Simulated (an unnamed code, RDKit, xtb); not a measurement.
# Isomers of C6H10BF, a sample narrowed down

A sample of isomers of C6H10BF is drawn. Aim: find which of them has the lowest free energy at 298.15 K, then its properties. The sample is small against all isomers, and the most stable one of this formula need not be in it.

The funnel: GFN2-xTB relaxations, single points with a density functional, relaxations at PBE0-D3(BJ)/def2-SVP, harmonic vibrations (at GFN2-xTB), and a last energy at a higher level. All values are calculated.

## 1. Drawing up candidates

Isomers were taken from a list of plausible structures; this is a sample, not all of them. That gives 14 candidates.

```
label                      SMILES     spin
 c032                  CC=C=CCCBF  singlet
 c095                 C#CCB(F)CCC  singlet
 c098           FBC[C@@H]1CC12CC2  singlet
 c123       C=C[C@@H]1CC[C@@H]1BF  singlet
 c392     B[C@@H]1C[C@@]1(F)C1CC1  singlet
 c400            C=C(C)/C=C(\C)BF  singlet
 c428           C=C1CBC[C@H](F)C1  singlet
 c502  F[C@@H]1CB[C@H]2C[C@@H]1C2  singlet
 c503              C=C/C=C(\F)CBC  singlet
 c580                C=CCB/C=C\CF  singlet
 c609       C=CB[C@@H]1CC[C@@H]1F  singlet
 c832            C=CBC[C@H](F)C=C  singlet
 c850       B[C@@H]1C[C@]1(F)CC=C  singlet
 c951              C=C(C)BC(=C)CF  singlet
```

Candidates are built by distance geometry, with a force field where one applies, in up to four conformers (letters a to d).

## 2. Search with GFN2-xTB

All 45 starts are relaxed the same way. One of them, c503c (taken from a list of plausible isomers, embedded by distance geometry and UFF), in full:

Input file start.xyz:

```xyz
18
c503c
C     -3.576448    -0.182582     1.055857
C     -2.471119     0.036397     0.289601
C     -1.192098    -0.632486     0.480359
C     -0.136103    -0.437879    -0.320385
C      1.130663    -1.103421    -0.060569
C      1.613938    -0.184522     2.504231
B      2.061908    -0.311921     0.996722
F     -0.231478     0.418298    -1.337407
H     -4.478737     0.334476     0.830823
H     -3.463522    -0.836080     1.912713
H     -2.637485     0.697311    -0.583419
H     -1.125929    -1.305740     1.326752
H      1.038785    -2.122583     0.322751
H      1.746639    -1.179086    -0.966320
H      3.079024     0.129744     0.714775
H      1.422946    -1.185955     2.975890
H      2.377753     0.385876     3.137338
H      0.636553     0.394445     2.612343
```

The run is started by

```console
$ xtb start.xyz --gfn 2 --opt
```

Log, shortened:

```text
* xtb version 6.7.1
[...]
          :  # basis functions                  42          :
[...]
          :  # electrons                        44          :
[...]
          :  Hamiltonian                  GFN2-xTB          :
[...]
          :  net charge                          0          :
          :  unpaired electrons                  0          :
[...]
   *** convergence criteria satisfied after 12 iterations ***
[...]
   *** GEOMETRY OPTIMIZATION CONVERGED AFTER 57 ITERATIONS ***
[...]
   *** convergence criteria satisfied after 3 iterations ***
[...]
         ::                     SUMMARY                     ::
         :::::::::::::::::::::::::::::::::::::::::::::::::::::
         :: total energy             -23.848271025013 Eh    ::
         :: gradient norm              0.000815235394 Eh/a0 ::
         :: HOMO-LUMO gap              3.362486894442 eV    ::
         ::.................................................::
         :: SCC energy               -24.188704378769 Eh    ::
         :: -> isotropic ES            0.034218206540 Eh    ::
         :: -> anisotropic ES          0.004630630758 Eh    ::
         :: -> anisotropic XC          0.007851098281 Eh    ::
         :: -> dispersion             -0.010829579059 Eh    ::
         :: repulsion energy           0.340433353756 Eh    ::
         :: add. restraining           0.000000000000 Eh    ::
         :: total charge              -0.000000000000 e     ::
         :::::::::::::::::::::::::::::::::::::::::::::::::::::
[...]
        22        2.0000           -0.3727833             -10.1439 (HOMO)
        23                         -0.2492142              -6.7815 (LUMO)
[...]
     #   Z          covCN         q      C6AA      α(0)
     1   6          2.842    -0.093    30.322     9.024
     2   6          2.892    -0.020    28.510     8.754
     3   6          2.900    -0.070    29.745     8.942
     4   6          2.750     0.158    24.564     8.116
     5   6          3.727    -0.152    23.550     6.929
     6   6          3.674    -0.191    24.527     7.097
     7   5          2.738     0.257    17.555     7.016
     8   9          0.787    -0.236    11.617     4.026
     9   1          0.926     0.034     2.525     2.485
    10   1          0.926     0.035     2.522     2.483
    11   1          0.925     0.045     2.384     2.414
    12   1          0.926     0.040     2.442     2.444
    13   1          0.924     0.060     2.204     2.321
    14   1          0.924     0.070     2.083     2.257
[...]
molecular dipole:
                 x           y           z       tot (Debye)
 q only:        0.379      -0.566       0.298
   full:        0.248      -0.582       0.256       1.736
molecular quadrupole (traceless):
[...]
          | TOTAL ENERGY              -23.848271025013 Eh   |
          | GRADIENT NORM               0.000815235394 Eh/α |
          | HOMO-LUMO GAP               3.362486894442 eV   |
           -------------------------------------------------
[...]
```

## 3. Distinct minima at GFN2-xTB

45 of the 45 relaxations converged; 7 ended on a minimum already found. 38 distinct structures remain, the lowest 22 here:

```
label  start                SMILES after     spin  energy (kcal/mol)
c123c  drawn       C=C[C@@H]1CC[C@@H]1BF  singlet                0.0
c123a  drawn       C=C[C@@H]1CC[C@@H]1BF  singlet                0.0
c123d  drawn       C=C[C@@H]1CC[C@@H]1BF  singlet                0.8
c400a  drawn            C=C(C)/C=C(\C)BF  singlet                2.3
c098c  drawn           FBC[C@@H]1CC12CC2  singlet                4.1
c098a  drawn           FBC[C@@H]1CC12CC2  singlet                4.3
c098b  drawn           FBC[C@@H]1CC12CC2  singlet                4.6
c502a  drawn  F[C@@H]1CB[C@H]2C[C@@H]1C2  singlet                9.7
c428a  drawn           C=C1CBC[C@H](F)C1  singlet               13.3
c032a  drawn                  CC=C=CCCBF  singlet               13.6
c032b  drawn                  CC=C=CCCBF  singlet               13.9
c095b  drawn                 C#CCB(F)CCC  singlet               17.6
c095a  drawn                 C#CCB(F)CCC  singlet               17.7
c095c  drawn                 C#CCB(F)CCC  singlet               18.3
c095d  drawn                 C#CCB(F)CCC  singlet               18.4
c392a  drawn     B[C@@H]1C[C@@]1(F)C1CC1  singlet               32.3
c850b  drawn       B[C@@H]1C[C@]1(F)CC=C  singlet               37.5
c850a  drawn       B[C@@H]1C[C@]1(F)CC=C  singlet               38.2
c850d  drawn       B[C@@H]1C[C@]1(F)CC=C  singlet               38.2
c503c  drawn              C=C/C=C(\F)CBC  singlet               38.3
c609a  drawn       C=CB[C@@H]1CC[C@@H]1F  singlet               38.3
c609b  drawn       C=CB[C@@H]1CC[C@@H]1F  singlet               38.4
```

## 4. Screening with a density functional

A choice of the minima (the low ones first, few conformers of a pattern, up to a cap) and the lowest that fell apart get a single point at r2SCAN-D4/def2-SVP on the tight-binding geometry, and one at HF/STO-3G for comparison. The lowest singlets are also tried as triplets at the same geometry (label ending in t). Within 30 kcal/mol but not screened, among others: c123d, c098b, c095c, c095d. The first, c123c:

Input file input.yaml:

```yaml
crystal:
  periodic: [false, false, false]
  atoms:
    - {symbol: C, position_ang: [-3.647403, 0.117876, 0.297173]}
    - {symbol: C, position_ang: [-2.397295, -0.088354, 0.668884]}
    - {symbol: C, position_ang: [-1.205297, 0.468040, -0.027526]}
    - {symbol: C, position_ang: [-0.140561, -0.585940, -0.403824]}
    - {symbol: C, position_ang: [0.846832, 0.023996, 0.598417]}
    - {symbol: C, position_ang: [-0.160601, 1.149152, 0.917785]}
    - {symbol: B, position_ang: [-0.615730, 1.375349, 2.409774]}
    - {symbol: F, position_ang: [-0.002978, 0.739850, 3.386878]}
    - {symbol: H, position_ang: [-3.890703, 0.727621, -0.558034]}
    - {symbol: H, position_ang: [-4.480477, -0.314039, 0.825044]}
    - {symbol: H, position_ang: [-2.176853, -0.706661, 1.530388]}
    - {symbol: H, position_ang: [-1.523214, 1.096853, -0.860453]}
    - {symbol: H, position_ang: [-0.436994, -1.611788, -0.192468]}
    - {symbol: H, position_ang: [0.181612, -0.522547, -1.441145]}
    - {symbol: H, position_ang: [1.788118, 0.360997, 0.168699]}
    - {symbol: H, position_ang: [1.063340, -0.616980, 1.450696]}
    - {symbol: H, position_ang: [0.150752, 2.102745, 0.483120]}
    - {symbol: H, position_ang: [-1.492989, 2.091936, 2.724199]}
basis:
  gaussian:
    orbitals: def2-SVP
hamiltonian:
  xc: {name: r2SCAN}
  dispersion: d4
scf:
  lower_state_search: off
```

The run is started by

```console
$ dft run input.yaml --threads 4 --pin off --max-ram 7830MiB --events-out events.jsonl --progress --plain --runs-dir runs
```

Log, shortened:

```text
Warning: RAYON_NUM_THREADS=4 ignored (pool sized by the plan → 4); use --threads N
Functional definition: r2SCAN
  name "r2SCAN"
[...]
1830 factors; their error is unknown
[...]
mean field -9765.30037646 eV, -358.8681696764 hartree, gradient 5.2e-6 eV, S^2 0.000000; 0 other end points of the search recorded, 0 dependent functions left out
reference -9765.30038872 eV, -358.8681701270 hartree; 30, 30 occupied and 132, 132 virtual orbitals, 1830 factors
Total energy: -9765.41638206 eV, -358.8724328039 hartree
Checks for a lower state left out: stability, starts, cluster_reference, orbital_swaps, neighbouring_geometries, increment
```

It took 1.8 s on 4 threads of Arm Neoverse V2, shared host; peak memory 0.23 GiB.

Relative energies in kcal/mol, each column from its lowest structure that stays in one piece:

```
 label                      SMILES     spin  GFN2-xTB  HF/STO-3G  r2SCAN-D4/def2-SVP
 c400a            C=C(C)/C=C(\C)BF  singlet       2.3       16.3                 0.0
 c095b                 C#CCB(F)CCC  singlet      17.6        8.8                12.7
 c095a                 C#CCB(F)CCC  singlet      17.7        9.0                12.9
 c123c       C=C[C@@H]1CC[C@@H]1BF  singlet       0.0        3.6                15.8
 c123a       C=C[C@@H]1CC[C@@H]1BF  singlet       0.0        4.3                16.4
 c032b                  CC=C=CCCBF  singlet      13.9       27.3                18.7
 c032a                  CC=C=CCCBF  singlet      13.6       28.4                19.1
 c098a           FBC[C@@H]1CC12CC2  singlet       4.3       16.3                21.1
 c098c           FBC[C@@H]1CC12CC2  singlet       4.1       17.1                21.7
 c428a           C=C1CBC[C@H](F)C1  singlet      13.3       13.5                24.9
 c502a  F[C@@H]1CB[C@H]2C[C@@H]1C2  singlet       9.7        0.0                33.4
c400at            C=C(C)/C=C(\C)BF  triplet         –          –                60.0
c095bt                 C#CCB(F)CCC  triplet         –          –               134.0
```

Measured from c400a, GFN2-xTB misplaces c502a by 26 kcal/mol against r2SCAN-D4/def2-SVP, so minima dropped on its energies alone could hide the lowest isomer.

## 5. Refinement at PBE0-D3(BJ)/def2-SVP

4 candidates are relaxed at PBE0-D3(BJ)/def2-SVP (chosen among the lowest in one piece, one conformer a pattern). The first, c400a:

Input file input.yaml:

```yaml
basis:
  gaussian:
    orbitals: def2-SVP
crystal:
  periodic: [false, false, false]
  atoms:
    - {symbol: C, position_ang: [-0.469173, -0.835046, -1.602766]}
    - {symbol: C, position_ang: [0.176529, -0.857138, -0.431545]}
    - {symbol: C, position_ang: [0.847381, -2.116975, 0.031134]}
    - {symbol: C, position_ang: [0.239829, 0.369704, 0.345724]}
    - {symbol: C, position_ang: [0.559101, 0.607771, 1.639790]}
    - {symbol: C, position_ang: [0.907180, -0.466831, 2.637404]}
    - {symbol: B, position_ang: [0.547299, 2.077938, 2.132489]}
    - {symbol: F, position_ang: [0.840930, 2.345681, 3.395221]}
    - {symbol: H, position_ang: [-0.550037, -1.711867, -2.222551]}
    - {symbol: H, position_ang: [-0.956595, 0.053065, -1.967839]}
    - {symbol: H, position_ang: [0.303124, -2.570244, 0.856942]}
    - {symbol: H, position_ang: [1.862227, -1.910296, 0.361638]}
    - {symbol: H, position_ang: [0.887005, -2.837382, -0.783055]}
    - {symbol: H, position_ang: [-0.041293, 1.240957, -0.235623]}
    - {symbol: H, position_ang: [0.931269, -0.043999, 3.638787]}
    - {symbol: H, position_ang: [1.889729, -0.888629, 2.430624]}
    - {symbol: H, position_ang: [0.176754, -1.272176, 2.623582]}
    - {symbol: H, position_ang: [0.294373, 3.004363, 1.455513]}
hamiltonian:
  xc: {name: PBE0}
  dispersion: d3bj
scf:
  lower_state_search: off
relax:
  f_tol: 0.006
```

The run is started by

```console
$ dft run input.yaml --threads 4 --pin off --max-ram 7830MiB --events-out events.jsonl --progress --plain --runs-dir runs
```

Log:

```text
Warning: RAYON_NUM_THREADS=4 ignored (pool sized by the plan → 4); use --threads N
The last accepted step is kept in runs//last_step.txt (removed where the run ends without a failure and the disk answers)
Functional definition: PBE0
  name "PBE0"
  parameter a = 0.25
  parameter kappa = 0.804
  parameter beta = 0.06672455060314922
  exchange = (1 - a)*pbe_x(kappa = kappa, mu = beta*pi^2/3) + a*exact_x
  correlation = pbe_c(beta = beta)
these checks for a lower state are left out or cut short: stability, starts, cluster_reference, orbital_swaps, neighbouring_geometries, increment
1857 factors; integrals over basis functions are off by at most 3.9e-4 eV
mean field evaluation 1: about -9751.5532 eV, gradient 5.9e1 eV
mean field evaluation 2: about -9750.9441 eV, gradient 6.1e1 eV
mean field evaluation 4: about -9760.2655 eV, gradient 3.5e0 eV
mean field evaluation 8: about -9760.3591 eV, gradient 1.5e-1 eV
mean field evaluation 16: about -9760.3592 eV, gradient 2.6e-5 eV
mean field -9760.35918105 eV, -358.6865840945 hartree, gradient 6.1e-6 eV, S^2 0.000000; 0 other end points of the search recorded, 0 dependent functions left out
the calculation of the forces begins
reference -9760.35921243 eV, -358.6865852476 hartree; 30, 30 occupied and 132, 132 virtual orbitals, 1857 factors
relax step   1: F+E_penalty+E_count = -9760.73789608 eV  Δ(F+E_penalty+E_count) = +0.000e0 eV  max|allowed force component| = 7.805e-1 eV/Å  Δτ_max = 0.0000 Å  (16 SCF iters, accepted)
these checks for a lower state are left out or cut short: stability, starts, cluster_reference, orbital_swaps, neighbouring_geometries, increment
1857 factors; integrals over basis functions are off by at most 3.9e-4 eV
mean field -9760.43499001 eV, -358.6893700225 hartree, gradient 1.9e-6 eV, S^2 0.000000; 0 other end points of the search recorded, 0 dependent functions left out
the calculation of the forces begins
reference -9760.43502164 eV, -358.6893711848 hartree; 30, 30 occupied and 132, 132 virtual orbitals, 1857 factors
relax step   2: F+E_penalty+E_count = -9760.81173650 eV  Δ(F+E_penalty+E_count) = -7.384e-2 eV  max|allowed force component| = 2.435e-1 eV/Å  Δτ_max = 0.0753 Å  (21 SCF iters, accepted)
these checks for a lower state are left out or cut short: stability, starts, cluster_reference, orbital_swaps, neighbouring_geometries, increment
1857 factors; integrals over basis functions are off by at most 3.8e-4 eV
mean field evaluation 32: about -9760.4456 eV, gradient 1.6e-6 eV
mean field -9760.44557240 eV, -358.6897589179 hartree, gradient 2.0e-6 eV, S^2 0.000000; 0 other end points of the search recorded, 0 dependent functions left out
the calculation of the forces begins
reference -9760.44560418 eV, -358.6897600859 hartree; 30, 30 occupied and 132, 132 virtual orbitals, 1857 factors
relax step   3: F+E_penalty+E_count = -9760.82146938 eV  Δ(F+E_penalty+E_count) = -9.733e-3 eV  max|allowed force component| = 1.622e-1 eV/Å  Δτ_max = 0.0774 Å  (21 SCF iters, accepted)
[... from here on, the SCF cycles and remarks between the steps are left out ...]
relax step   4: F+E_penalty+E_count = -9760.82512486 eV  Δ(F+E_penalty+E_count) = -3.655e-3 eV  max|allowed force component| = 1.373e-1 eV/Å  Δτ_max = 0.0743 Å  (20 SCF iters, accepted)
relax step   5: F+E_penalty+E_count = -9760.82674246 eV  Δ(F+E_penalty+E_count) = -1.618e-3 eV  max|allowed force component| = 1.937e-1 eV/Å  Δτ_max = 0.0587 Å  (21 SCF iters, accepted)
relax step   6: F+E_penalty+E_count = -9760.83074823 eV  Δ(F+E_penalty+E_count) = -4.006e-3 eV  max|allowed force component| = 6.465e-2 eV/Å  Δτ_max = 0.0169 Å  (22 SCF iters, accepted)
relax step   7: F+E_penalty+E_count = -9760.83292377 eV  Δ(F+E_penalty+E_count) = -2.176e-3 eV  max|allowed force component| = 3.235e-2 eV/Å  Δτ_max = 0.0300 Å  (21 SCF iters, accepted)
relax step   8: F+E_penalty+E_count = -9760.83557838 eV  Δ(F+E_penalty+E_count) = -2.655e-3 eV  max|allowed force component| = 1.474e-1 eV/Å  Δτ_max = 0.0858 Å  (20 SCF iters, accepted)
relax step   9: F+E_penalty+E_count = -9760.83660271 eV  Δ(F+E_penalty+E_count) = -1.024e-3 eV  max|allowed force component| = 1.093e-1 eV/Å  Δτ_max = 0.0360 Å  (21 SCF iters, accepted)
relax step  10: F+E_penalty+E_count = -9760.83751265 eV  Δ(F+E_penalty+E_count) = -9.099e-4 eV  max|allowed force component| = 2.559e-2 eV/Å  Δτ_max = 0.0420 Å  (21 SCF iters, accepted)
relax step  11: F+E_penalty+E_count = -9760.83770285 eV  Δ(F+E_penalty+E_count) = -1.902e-4 eV  max|allowed force component| = 2.520e-2 eV/Å  Δτ_max = 0.0211 Å  (21 SCF iters, accepted)
relax step  12: F+E_penalty+E_count = -9760.83761577 eV  Δ(F+E_penalty+E_count) = +8.707e-5 eV  max|allowed force component| = 5.490e-2 eV/Å  Δτ_max = 0.0363 Å  (21 SCF iters, rejected (line search))
relax step  13: F+E_penalty+E_count = -9760.83787820 eV  Δ(F+E_penalty+E_count) = -1.754e-4 eV  max|allowed force component| = 2.129e-2 eV/Å  Δτ_max = 0.0177 Å  (22 SCF iters, accepted)
relax step  14: F+E_penalty+E_count = -9760.83798881 eV  Δ(F+E_penalty+E_count) = -1.106e-4 eV  max|allowed force component| = 2.524e-2 eV/Å  Δτ_max = 0.0186 Å  (22 SCF iters, accepted)
relax step  15: F+E_penalty+E_count = -9760.83805106 eV  Δ(F+E_penalty+E_count) = -6.224e-5 eV  max|allowed force component| = 2.779e-2 eV/Å  Δτ_max = 0.0087 Å  (14 SCF iters, accepted)
relax step  16: F+E_penalty+E_count = -9760.83813477 eV  Δ(F+E_penalty+E_count) = -8.371e-5 eV  max|allowed force component| = 2.813e-2 eV/Å  Δτ_max = 0.0199 Å  (14 SCF iters, accepted)
relax step  17: F+E_penalty+E_count = -9760.83816946 eV  Δ(F+E_penalty+E_count) = -3.469e-5 eV  max|allowed force component| = 2.769e-2 eV/Å  Δτ_max = 0.0093 Å  (14 SCF iters, accepted)
relax step  18: F+E_penalty+E_count = -9760.83822279 eV  Δ(F+E_penalty+E_count) = -5.333e-5 eV  max|allowed force component| = 1.482e-2 eV/Å  Δτ_max = 0.0169 Å  (14 SCF iters, accepted)
relax step  19: F+E_penalty+E_count = -9760.83824654 eV  Δ(F+E_penalty+E_count) = -2.375e-5 eV  max|allowed force component| = 7.699e-3 eV/Å  Δτ_max = 0.0070 Å  (14 SCF iters, accepted)
relax step  20: F+E_penalty+E_count = -9760.83825454 eV  Δ(F+E_penalty+E_count) = -8.001e-6 eV  max|allowed force component| = 1.395e-2 eV/Å  Δτ_max = 0.0048 Å  (13 SCF iters, accepted)
relax step  21: F+E_penalty+E_count = -9760.83825853 eV  Δ(F+E_penalty+E_count) = -3.986e-6 eV  max|allowed force component| = 9.980e-3 eV/Å  Δτ_max = 0.0027 Å  (13 SCF iters, accepted)
these checks for a lower state are left out or cut short: stability, starts, cluster_reference, orbital_swaps, neighbouring_geometries, increment
1857 factors; integrals over basis functions are off by at most 3.5e-4 eV
mean field -9760.46237272 eV, -358.6903763184 hartree, gradient 1.3e-6 eV, S^2 0.000000; 0 other end points of the search recorded, 0 dependent functions left out
the calculation of the forces begins
reference -9760.46240484 eV, -358.6903774989 hartree; 30, 30 occupied and 132, 132 virtual orbitals, 1857 factors
relax step  22: F+E_penalty+E_count = -9760.83826293 eV  Δ(F+E_penalty+E_count) = -4.406e-6 eV  max|allowed force component| = 4.810e-3 eV/Å  Δτ_max = 0.0011 Å  (13 SCF iters, accepted)
Total energy: -9760.83829505 eV, -358.7041912094 hartree
Atom 0 at    -0.273789    -0.736856    -1.709657 Å, force    -0.001874     0.000331    -0.004810 eV/Å
Atom 1 at     0.175909    -0.852607    -0.443988 Å, force     0.003207    -0.000769     0.002878 eV/Å
Atom 2 at     0.653656    -2.175496     0.082238 Å, force     0.000670     0.000274    -0.001063 eV/Å
Atom 3 at     0.179301     0.352605     0.385313 Å, force    -0.000780     0.001718     0.000359 eV/Å
Atom 4 at     0.559699     0.570053     1.674315 Å, force    -0.000315     0.001093     0.000004 eV/Å
Atom 5 at     1.111349    -0.445671     2.640173 Å, force    -0.001602     0.001990     0.000274 eV/Å
Atom 6 at     0.382640     2.034032     2.136811 Å, force     0.000929     0.000157    -0.002139 eV/Å
Atom 7 at     0.715189     2.390597     3.374514 Å, force    -0.000668     0.000047     0.000263 eV/Å
Atom 8 at    -0.304578    -1.594674    -2.386532 Å, force    -0.000435     0.000361     0.000714 eV/Å
Atom 9 at    -0.623431     0.222334    -2.100929 Å, force     0.000550    -0.000062     0.000015 eV/Å
Atom 10 at     0.063414    -2.500038     0.951693 Å, force    -0.000495    -0.000171     0.000786 eV/Å
Atom 11 at     1.703340    -2.124400     0.406662 Å, force    -0.000030    -0.000351     0.000233 eV/Å
Atom 12 at     0.574437    -2.951754    -0.690971 Å, force    -0.000180     0.000093     0.000485 eV/Å
Atom 13 at    -0.197419     1.235061    -0.146183 Å, force    -0.001030    -0.000469     0.000269 eV/Å
Atom 14 at     1.322019     0.027600     3.609010 Å, force     0.000456     0.000379     0.000737 eV/Å
Atom 15 at     2.051485    -0.893532     2.284318 Å, force     0.002357    -0.001360    -0.001023 eV/Å
Atom 16 at     0.408156    -1.271470     2.825895 Å, force    -0.001125    -0.002212     0.001018 eV/Å
Atom 17 at    -0.055744     2.903111     1.412788 Å, force     0.000364    -0.001051     0.000999 eV/Å
Dipole moment:    -0.003108    -0.406575    -0.285888 e Å
Checks for a lower state left out: stability, starts, cluster_reference, orbital_swaps, neighbouring_geometries, increment
```

It took 54 s on 4 threads of Arm Neoverse V2, shared host; peak memory 0.48 GiB.

Energy change by step (eV): 0.0000, -0.0738, -0.0836, -0.0872, -0.0888, -0.0929, -0.0950, -0.0977, -0.0987, -0.0996, -0.0998, -0.0997, -0.1000, -0.1001, -0.1002, -0.1002, -0.1003, -0.1003, -0.1004, -0.1004, -0.1004, -0.1004.

After the run. Some bond lengths: C1–C2 1.348 Å, C2–C3 1.502 Å, C2–C4 1.463 Å, C4–C5 1.361 Å, C5–C6 1.506 Å, C5–B7 1.545 Å, B7–F8 1.330 Å, C1–H9 1.093 Å, C1–H10 1.093 Å, C3–H11 1.100 Å, C3–H12 1.100 Å, C3–H13 1.099 Å, C4–H14 1.097 Å, C6–H15 1.099 Å, C6–H16 1.100 Å, C6–H17 1.100 Å. Some angles: C1–C2–C3 120.7°, C1–C2–C4 117.5°, C3–C2–C4 121.8°, C2–C4–C5 132.0°, C4–C5–C6 127.0°, C4–C5–B7 113.7°, C6–C5–B7 119.3°, C5–B7–F8 120.2°, C2–C1–H9 121.6°, C2–C1–H10 121.2°.

(Continued in part 2 of 2.)
